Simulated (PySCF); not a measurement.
# C6H6F4: runs on many settings, part 2 of 2

PySCF 2.14.0. Atoms count from 0. The steps go on from the part before.

## (6) J couplings: KT3/def2-SVPD

The job: settings as JSON, then the geometry in Å.

```
{"job": {"kind": "j", "xc": "KT3", "basis": "def2-SVPD", "scf": {"damp": 0.2}}, "charge": 0, "multiplicity": 1}
C      2.625552     0.553301     0.082145
C      1.648233    -0.331874     0.115238
C      0.393210    -0.222777    -0.693827
C     -0.849027    -0.063050     0.142647
C     -0.823313     0.164131     1.448219
F     -1.906007     0.312000     2.205826
C     -2.124092    -0.171090    -0.653671
F     -3.242591     0.039521     0.036091
F     -2.243441    -1.389176    -1.218678
F     -2.132146     0.708627    -1.674764
H      2.571912     1.434830    -0.534911
H      3.522624     0.434101     0.664198
H      1.722557    -1.214512     0.735757
H      0.460753     0.627518    -1.379026
H      0.276117    -1.126139    -1.302563
H      0.092060     0.253532     2.015908
```

Level: KT3/def2-SVPD indirect spin-spin coupling, non-relativistic, gas phase.

Log:

```text
damping 0.20 in the first 6 cycles
final grid: 145896 points
cycle   1  E = -639.3536600767  dE =  1.382e+00  |g| = 1.112e+00  |ddm| = 7.563e+00
cycle   2  E = -639.2685046348  dE =  8.516e-02  |g| = 1.351e+00  |ddm| = 2.861e+00
cycle   3  E = -639.1631594613  dE =  1.053e-01  |g| = 1.534e+00  |ddm| = 3.029e+00
cycle   4  E = -638.7003562705  dE =  4.628e-01  |g| = 2.258e+00  |ddm| = 4.053e+00
cycle   5  E = -638.1256660955  dE =  5.747e-01  |g| = 2.701e+00  |ddm| = 5.661e+00
cycle   6  E = -622.9513837121  dE =  1.517e+01  |g| = 8.035e+00  |ddm| = 2.137e+01
cycle   7  E = -552.4983243965  dE =  7.045e+01  |g| = 1.521e+01  |ddm| = 9.485e+01
cycle   8  E = -622.6441884259  dE = -7.015e+01  |g| = 6.203e+00  |ddm| = 9.564e+01
cycle   9  E = -585.8005994455  dE =  3.684e+01  |g| = 9.408e+00  |ddm| = 7.017e+01
cycle  10  E = -637.0936555110  dE = -5.129e+01  |g| = 2.320e+00  |ddm| = 6.655e+01
cycle  11  E = -639.2327073418  dE = -2.139e+00  |g| = 1.211e+00  |ddm| = 6.416e+00
cycle  12  E = -639.5202887153  dE = -2.876e-01  |g| = 5.066e-01  |ddm| = 3.419e+00
cycle  13  E = -639.5661905993  dE = -4.590e-02  |g| = 2.320e-01  |ddm| = 1.345e+00
cycle  14  E = -639.5748236666  dE = -8.633e-03  |g| = 1.150e-01  |ddm| = 5.544e-01
cycle  15  E = -639.5778455714  dE = -3.022e-03  |g| = 3.304e-02  |ddm| = 2.094e-01
cycle  16  E = -639.5780877013  dE = -2.421e-04  |g| = 1.277e-02  |ddm| = 6.508e-02
cycle  17  E = -639.5781153389  dE = -2.764e-05  |g| = 6.132e-03  |ddm| = 2.774e-02
cycle  18  E = -639.5781236797  dE = -8.341e-06  |g| = 2.156e-03  |ddm| = 1.649e-02
cycle  19  E = -639.5781245654  dE = -8.857e-07  |g| = 8.841e-04  |ddm| = 4.492e-03
cycle  20  E = -639.5781246033  dE = -3.794e-08  |g| = 7.698e-04  |ddm| = 2.644e-03
cycle  21  E = -639.5781247556  dE = -1.522e-07  |g| = 8.667e-05  |ddm| = 1.485e-03
cycle  22  E = -639.5781247561  dE = -5.675e-10  |g| = 7.490e-05  |ddm| = 2.373e-04
cycle  23  E = -639.5781247571  dE = -1.001e-09  |g| = 1.963e-05  |ddm| = 1.110e-04
cycle  24  E = -639.5781247572  dE = -8.276e-11  |g| = 4.593e-06  |ddm| = 3.469e-05
converged SCF energy = -639.5781247572

Indirect spin-spin couplings (Hz)
  i      j    bonds     total        FC       PSO       DSO        SD
  0 C    5 F    5     -0.251     0.074    -0.097    -0.158    -0.070
  0 C    7 F    5      1.539     1.751     0.057    -0.193    -0.076
  0 C    8 F    5      0.505     0.562     0.122    -0.168    -0.011
  0 C   10 H    1    205.445   204.572     0.222     0.651         -
  0 C   11 H    1    208.449   207.573     0.272     0.604         -
  0 C   12 H    2     -5.006    -3.319    -1.162    -0.525         -
  0 C   13 H    3      6.711     6.962    -0.335     0.084         -
  0 C   14 H    3     10.393    10.585     0.159    -0.351         -
  0 C   15 H    5      0.184     0.062    -0.050     0.171         -
  1 C    5 F    4     -0.774    -0.225    -0.413    -0.138     0.002
  1 C    7 F    4      1.619     1.305     0.269    -0.207     0.251
  1 C    8 F    4     -0.331    -0.178    -0.053    -0.084    -0.016
  1 C    9 F    4     -0.460    -0.269    -0.054    -0.127    -0.010
  1 C   10 H    2     -9.556    -7.745    -1.320    -0.490         -
  1 C   11 H    2     -5.633    -3.883    -1.231    -0.519         -
  1 C   12 H    1    201.214   200.204     0.075     0.934         -
  1 C   13 H    2     -9.136    -8.867    -0.227    -0.041         -
  1 C   14 H    2    -13.997   -13.936    -0.068     0.007         -
  2 C    5 F    3      4.546     7.062    -2.990    -0.264     0.737
  2 C    7 F    3      8.080     7.323     0.631    -0.274     0.401
  2 C    8 F    3      3.164     3.648    -0.576     0.145    -0.053
  2 C    9 F    3      2.506     3.139    -0.786     0.184    -0.031
  2 C   10 H    3     10.625    10.707    -0.160     0.078         -
  2 C   11 H    3     16.230    16.437     0.220    -0.428         -
  2 C   12 H    2      1.998     2.180    -0.061    -0.122         -
  2 C   13 H    1    172.199   170.654     0.440     1.106         -
  2 C   14 H    1    171.557   169.965     0.492     1.100         -
  2 C   15 H    3      3.853     3.796    -0.048     0.105         -
  3 C    5 F    2     35.970    48.625   -22.884    -0.048    10.277
  3 C    7 F    2     46.196    47.023    -1.811     0.171     0.814
  3 C    8 F    2     58.932    59.507    -2.194     0.238     1.380
  3 C    9 F    2     63.053    63.474    -2.050     0.239     1.390
  3 C   10 H    4     -2.157    -2.158     0.007    -0.006         -
  3 C   11 H    4     -2.026    -1.955     0.125    -0.196         -
  3 C   12 H    3      1.708     1.723    -0.153     0.137         -
  3 C   13 H    2    -15.059   -15.114    -0.178     0.234         -
  3 C   14 H    2    -16.113   -16.147    -0.203     0.237         -
  3 C   15 H    2      9.613    10.773    -0.983    -0.176         -
  4 C    5 F    1   -448.754  -432.915   -14.171     0.956    -2.623
  4 C    7 F    3     -4.035    -3.384    -1.226     0.110     0.465
  4 C    8 F    3     13.691    14.285     1.832    -0.160    -2.265
  4 C    9 F    3     13.815    14.218     1.937    -0.180    -2.160
  4 C   10 H    5     -0.248    -0.258     0.019    -0.010         -
  4 C   11 H    5     -0.259    -0.251     0.053    -0.061         -
  4 C   12 H    4      0.501     0.403    -0.166     0.264         -
  4 C   13 H    3     10.027    10.120     0.066    -0.159         -
  4 C   14 H    3     10.892    10.980     0.158    -0.246         -
  4 C   15 H    1    258.366   257.726    -0.605     1.245         -
  5 F    6 C    3     -1.749    -1.435    -0.766     0.211     0.241
  5 F    7 F    4    159.345   140.090    11.192     1.140     6.924
  5 F    8 F    4     23.305    24.018     5.324    -0.693    -5.345
  5 F    9 F    4     20.674    21.190     5.551    -0.797    -5.271
  5 F   10 H    6     -0.478    -0.044     0.218    -0.586    -0.067
  5 F   11 H    6     -0.431    -0.108     0.161    -0.611     0.127
  5 F   12 H    5     -0.635     0.068    -0.266    -0.456     0.019
  5 F   13 H    4     13.603    14.398     0.223    -1.083     0.064
  5 F   14 H    4     11.281    12.397     0.162    -1.180    -0.098
  5 F   15 H    2    105.360   106.115     2.713    -1.260    -2.209
  6 C    7 F    1   -447.497  -423.128   -30.909     1.600     4.940
  6 C    8 F    1   -423.810  -403.052   -28.208     1.565     5.885
  6 C    9 F    1   -421.003  -400.310   -28.149     1.567     5.890
  6 C   10 H    5      0.161     0.152     0.037    -0.028         -
  6 C   11 H    5      0.453     0.483     0.128    -0.158         -
  6 C   12 H    4     -0.414    -0.429     0.066    -0.051         -
  6 C   13 H    3      2.357     2.294    -0.233     0.296         -
  6 C   14 H    3      4.075     3.971    -0.311     0.415         -
  6 C   15 H    3     14.664    14.716     0.203    -0.255         -
  7 F    8 F    2    301.207   294.798   -36.989     0.006    43.393
  7 F    9 F    2    302.131   295.571   -37.223     0.011    43.773
  7 F   10 H    6     -0.492    -0.250     0.386    -0.595    -0.033
  7 F   12 H    5     -0.282    -0.075     0.498    -0.743     0.037
  7 F   13 H    4     -1.457    -0.812     0.524    -1.108    -0.061
  7 F   14 H    4     -2.310    -1.468     0.424    -1.221    -0.045
  7 F   15 H    4     -1.444    -0.441     0.696    -1.445    -0.254
  8 F    9 F    2    348.659   329.012   -27.371     0.003    47.015
  8 F   10 H    6     -0.320    -0.121     0.403    -0.552    -0.050
  8 F   13 H    4     -2.560    -2.585     0.554    -0.386    -0.143
  8 F   14 H    4     -0.332    -0.091    -1.783     1.735    -0.193
  8 F   15 H    4      1.058     0.696     1.137    -1.232     0.457
  9 F   11 H    6     -0.190     0.060     0.438    -0.670    -0.017
  9 F   12 H    5      1.239     1.631     0.592    -0.884    -0.100
  9 F   14 H    4     -0.713    -0.860     0.038     0.243    -0.135
  9 F   15 H    4      2.102     1.817     1.149    -1.231     0.367
 10 H   11 H    2     -5.169    -4.402     2.717    -3.483         -
 10 H   12 H    3     16.298    17.734     1.797    -3.233         -
 10 H   14 H    4     -3.036    -2.730     0.732    -1.038         -
 11 H   12 H    3      9.538     9.959     0.204    -0.625         -
 11 H   13 H    4     -0.658    -0.121     0.979    -1.515         -
 11 H   14 H    4     -2.901    -2.445     1.032    -1.488         -
 12 H   13 H    3      8.597     9.454     1.742    -2.599         -
 12 H   14 H    3      3.728     3.689     0.107    -0.068         -
 12 H   15 H    5      0.485    -0.069    -1.220     1.774         -
 13 H   14 H    2    -18.950   -18.777     1.226    -1.399         -
 13 H   15 H    4     -3.684    -3.465     0.535    -0.753         -
 14 H   15 H    4     -2.786    -2.457     0.832    -1.161         -
```

Run time: 3.6 min. Hardware: 1 thread of Intel Xeon Platinum 8488C, shared host; peak memory 0.88 GiB.

The basis is not made for couplings: without tight functions at the nuclei these values are rough.

A choice of the couplings up to four bonds, sorted by the number of bonds, with means over like pairs; isotopes 13C, 19F, 1H:

| pair | bonds | J (Hz) | Fermi contact (Hz) | dihedral (°) |
| --- | --- | --- | --- | --- |
| C4–F5 | 1 | -448.8 | -432.9 | – |
| C6–F7 | 1 | -430.8 | -408.8 | – |
| C4–H15 | 1 | 258.4 | 257.7 | – |
| C0–H11 | 1 | 208.4 | 207.6 | – |
| C0–H10 | 1 | 205.4 | 204.6 | – |
| C1–H12 | 1 | 201.2 | 200.2 | – |
| C2–H13 | 1 | 171.9 | 170.3 | – |
| F7–F8 | 2 | 317.3 | 306.5 | – |
| F5–H15 | 2 | 105.4 | 106.1 | – |
| C3–F7 | 2 | 56.1 | 56.7 | – |
| C3–F5 | 2 | 36.0 | 48.6 | – |
| H13–H14 | 2 | -18.9 | -18.8 | – |
| C3–H13 | 2 | -15.6 | -15.6 | – |
| C1–H13 | 2 | -11.6 | -11.4 | – |
| C3–H15 | 2 | 9.6 | 10.8 | – |
| C1–H10 | 2 | -9.6 | -7.7 | – |
| H10–H12 | 3 | 16.3 | 17.7 | 180 |
| C2–H11 | 3 | 16.2 | 16.4 | -179 |
| C6–H15 | 3 | 14.7 | 14.7 | -179 |
| C2–H10 | 3 | 10.6 | 10.7 | 1 |
| C4–H13 | 3 | 10.5 | 10.6 | – |
| H11–H12 | 3 | 9.5 | 10.0 | 0 |
| C0–H13 | 3 | 8.6 | 8.8 | – |
| C4–F7 | 3 | 7.8 | 8.4 | – |
| H12–H13 | 3 | 6.2 | 6.6 | – |
| F5–F7 | 4 | 67.8 | 61.8 | – |
| F5–H13 | 4 | 12.4 | 13.4 | – |
| H13–H15 | 4 | -3.2 | -3.0 | – |
| C3–H10 | 4 | -2.2 | -2.2 | – |
| C3–H11 | 4 | -2.0 | -2.0 | – |
| H11–H13 | 4 | -1.8 | -1.3 | – |
| H10–H14 | 4 | -1.5 | -1.4 | – |
| F7–H13 | 4 | -1.2 | -1.0 | – |

The spin-dipole term was solved for some atoms only; pairs without it lack that part.

The response was solved for the nuclei of F, H alone, so couplings that need other nuclei can be missing.

Joined with the shifts from before (PBE0/pcSseg-1, unscaled), the couplings predict the line list below for 400 MHz.

1H NMR δ 6.65 (dt, J = 105.4, 3.2 Hz, 1H), 6.05 (ddt, J = 16.3, 9.5, 6.2 Hz, 1H), 5.66 (ddt, J = 16.3, 5.2, 1.5 Hz, 1H), 5.57 (ddt, J = 9.5, 5.2, 1.8 Hz, 1H), 3.10 (m, 2H).

## (7) Outcome

The summary covers parts 1 to 2.

| quantity | value |
| --- | --- |
| 13C shifts against TMS (PBE0/pcSseg-1) | 160.1, 140.2, 132.6, 127.9, 120.8, 35.5 ppm |
| 1H shifts against TMS (PBE0/pcSseg-1, means over atoms taken as alike) | 6.65, 6.05, 5.66, 5.57, 3.10 ppm |
| 19F shifts against CFCl3 (PBE0/pcSseg-1, means over atoms taken as alike) | -81.2, -121.0 ppm |
| surface potential, least and greatest | -0.76 V and 1.33 V |
| lowest singlet (PBE0/def2-SVPD) | 6.47 eV (192 nm), f = 0.011 |
| brightest single state of those computed | state 6, 7.70 eV, f = 0.403 |
| lowest triplet | 4.34 eV |
| largest coupling of the table (KT3/def2-SVPD) | 1J(C,F) C4–F5, -448.8 Hz |
| property runs in this session | 5, of which 2 failed and 0 gave unsound results |

**Reading.** Single values in the summary come from the first run of each kind that ended normally (PBE0/pcSseg-1; PBE0/def2-SVPD; KT3/def2-SVPD), which need not be the best level. At PBE0/pcSseg-1: The widest tensor belongs to F5: span 292 ppm, with a paramagnetic part of -177 ppm. At PBE0/pcSseg-1, counted by nearest atom on the grid, the HOMO lies on C3, C4 about 22 % each; C0 14 %, the LUMO on C3, C4 about 31 % each; H15 9 %. The first singlet state (HOMO→LUMO 0.59, HOMO−1→LUMO 0.40) lies at 6.47 eV and is weak; of the 6 states computed, the strongest absorption comes from state 6 at 7.70 eV (the last computed, so partners may be missing). The lowest triplet lies 2.13 eV below the lowest singlet (triplets in Tamm-Dancoff, singlets in full TDDFT). In the run at KT3/def2-SVPD, the largest coupling of the table is C4–F5, -448.8 Hz, of which the Fermi-contact term gives -432.9 Hz. Couplings across rotatable bonds belong to this one conformer; where others are populated, the observed values are averages. Density functionals describe couplings to fluorine poorly, F–F couplings above all, so those rows are rough. Couplings from bases without tight functions are rough.
